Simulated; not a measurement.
# MnN: the cost of one run

Computed with an electronic-structure code (DFT PBEsol, scalar-relativistic, plane waves, PAW, unless a step's input says otherwise).

2 further runs of the same task are left out: 2 set aside as unsound or not needed.

### 1 The structure to begin with

It takes space group P6_3/mmc (No. 194, hexagonal). The conventional cell has a = 3.128 Å, b = 3.128 Å, c = 5.391 Å, α = 90.00°, β = 90.00°, γ = 120.00°. Hf (site symmetry -6m2) has 6 N at 2.25 Å as nearest neighbours. N (site symmetry -3m) has 6 Hf at 2.25 Å as nearest neighbours.

Structure file:

```xyz
4
Lattice="3.1277 0.0000 0.0000 -1.5639 2.7087 0.0000 0.0000 0.0000 5.3909" Properties=species:S:1:pos:R:3 pbc="T T T"
Hf    1.5639    0.9029    4.0432
Hf    0.0000    1.8058    1.3477
N     0.0000    0.0000    0.0000
N     0.0000    0.0000    2.6955
```

It goes back to an entry of the Materials Project, which need not be the stable form.

This cell was relaxed beforehand with the same method: volume 11.42 Å³/atom, gap on the mesh none (metal).

### 2 Hf → Mn: the starting cell

MnN starts from the relaxed positions of HfN, with all lengths scaled by 0.901, a guess from tabulated radii. Atoms that may carry a moment start with parallel spins.

### 3 A first look at the start (MnN)

Input file input.yaml:

```yaml
crystal:
  lattice:
    - [2.8194955584, 0.0, 0.0]
    - [-1.4097477792, 2.4417547794, 0.0]
    - [0.0, 0.0, 4.8597002259]
  atoms:
    - { symbol: Mn, position: [0.6666666667, 0.3333333333, 0.75], spin: 4.0 }
    - { symbol: Mn, position: [0.3333333333, 0.6666666667, 0.25], spin: 4.0 }
    - { symbol: "N", position: [0.0, 0.0, 0.0] }
    - { symbol: "N", position: [0.0, 0.0, 0.5] }
basis:
  ecutwfc: 420
kpoints:
  mp_grid: { grid: [6, 6, 4] }
hamiltonian:
  xc: pbesol
scf:
  occupations: { method: gaussian, width: 0.1 }
  lower_state_search: "off"
output:
  forces: true
  stress: true
  eigenvalues: true
  populations: true
magnetization:
  spin_polarized: true
```

The run is started by

```bash
> dft run input.yaml --threads 1 --pin off --max-ram 2560MiB --backend cpu --events-out ev --progress --plain --runs-dir out
```

What time and memory should one allow on 1 thread of Intel Xeon Platinum 8375C at 2.90GHz (Ice Lake), shared host?

About 4.1 s, with a peak of 0.36 GiB.
